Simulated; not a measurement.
# C3H9B: the cost of one run

Computed with an electronic-structure code, Gaussian basis. Level: PBE0-D4/def2-TZVP structures, single points in def2-TZVPP, no counterpoise correction.

Levels: SPW92, PBE-D4, BLYP-D4, r2SCAN-D4, B97M-V, PBE0-D4, B3LYP-D4, r2SCAN0-D4, BHLYP-D4, CAM-B3LYP-D4, wB97X-V, wB97M-V, B2PLYP, PBE-QIDH, RPA on PBE, Hartree-Fock, MP2, CCSD, CCSD(T).

Correlated methods freeze the cores. B3LYP uses VWN-RPA correlation. B2PLYP carries no dispersion term here.

### 1 The starting structure

The complex: 17 atoms, charge 0, spin multiplicity 1.

Atoms are counted from 1 here; the program's logs count them from 0.

Bond lengths: B1–C2 1.573 Å, B1–C3 1.571 Å, B1–C4 1.571 Å, C2–H7 1.093 Å, C2–H8 1.093 Å, C2–H9 1.100 Å, C3–H10 1.100 Å, C3–H11 1.092 Å, C3–H12 1.093 Å, C4–H13 1.100 Å, C4–H14 1.092 Å, C4–H15 1.093 Å, C5–C6 1.197 Å, C5–H16 1.065 Å, C6–H17 1.065 Å. Angles: C2–B1–C3 119.3°, C2–B1–C4 119.3°, C3–B1–C4 120.8°, B1–C2–H7 114.0°, B1–C2–H8 114.0°, B1–C2–H9 106.9°, H7–C2–H8 109.4°, H7–C2–H9 106.0°, H8–C2–H9 106.0°, B1–C3–H10 107.0°, B1–C3–H11 114.6°, B1–C3–H12 113.2°, H10–C3–H11 106.5°, H10–C3–H12 105.8°, H11–C3–H12 109.1°, B1–C4–H13 107.0°, B1–C4–H14 114.6°, B1–C4–H15 113.2° and more.

As a file:

```mol
C5H11B
  3D, bonds by distance, orders not assigned

 17 15  0  0  0  0  0  0  0  0999 V2000
   -0.1019   -0.6041   -0.2486 B   0  0
    1.0497   -1.2129    0.6336 C   0  0
    0.2148   -0.1494   -1.7186 C   0  0
   -1.5828   -0.6654    0.2720 C   0  0
   -0.0988    2.5099    0.5612 C   0  0
    0.7932    2.1476    1.2729 C   0  0
    2.0409   -0.8110    0.4093 H   0  0
    0.8670   -1.1479    1.7091 H   0  0
    1.0978   -2.2866    0.3987 H   0  0
    0.2852   -1.0618   -2.3296 H   0  0
   -0.5561    0.4733   -2.1784 H   0  0
    1.1829    0.3484   -1.8161 H   0  0
   -1.9327   -1.6984    0.1264 H   0  0
   -2.2818   -0.0220   -0.2676 H   0  0
   -1.6708   -0.4706    1.3438 H   0  0
   -0.8924    2.8294   -0.0727 H   0  0
    1.5859    1.8215    1.9045 H   0  0
  1  2  8  0
  1  3  8  0
  1  4  8  0
  2  7  8  0
  2  8  8  0
  2  9  8  0
  3 10  8  0
  3 11  8  0
  3 12  8  0
  4 13  8  0
  4 14  8  0
  4 15  8  0
  5  6  8  0
  5 16  8  0
  6 17  8  0
M  END
```

Its parts: C₃H₉B holds atoms 1, 2, 3, 4, 7, 8, 9, 10, 11, 12, 13, 14, 15; C₂H₂ holds atoms 5, 6, 16, 17. Each part counts its atoms afresh in its own runs.

### 2 Relaxing C₃H₉B alone

File relax-a/in.yaml:

```yaml
crystal:
  periodic: [false, false, false]
  atoms:
    - {symbol: B, position_ang: [-0.101911, -0.604096, -0.248623]}
    - {symbol: C, position_ang: [1.049712, -1.212890, 0.633598]}
    - {symbol: C, position_ang: [0.214824, -0.149424, -1.718602]}
    - {symbol: C, position_ang: [-1.582830, -0.665353, 0.271966]}
    - {symbol: H, position_ang: [2.040945, -0.810983, 0.409294]}
    - {symbol: H, position_ang: [0.867049, -1.147939, 1.709143]}
    - {symbol: H, position_ang: [1.097843, -2.286614, 0.398724]}
    - {symbol: H, position_ang: [0.285239, -1.061780, -2.329624]}
    - {symbol: H, position_ang: [-0.556143, 0.473253, -2.178357]}
    - {symbol: H, position_ang: [1.182927, 0.348424, -1.816126]}
    - {symbol: H, position_ang: [-1.932728, -1.698353, 0.126416]}
    - {symbol: H, position_ang: [-2.281755, -0.022024, -0.267592]}
    - {symbol: H, position_ang: [-1.670794, -0.470560, 1.343836]}
basis:
  gaussian: {orbitals: def2-TZVP}
hamiltonian: {xc: pbe0, dispersion: d4}
relax: {f_tol: 0.005, max_steps: 200}
```

Command:

```console
$ dft run in.yaml --threads 4 --pin off --events-out ev --progress --plain --max-ram 46080MiB --backend cuda --devices 0, --max-vram 37GiB
```

**Question.** How long does this run take on 1 × a share of an NVIDIA H100 with 4 threads of AMD EPYC 7R13, shared host?

About 30 s.
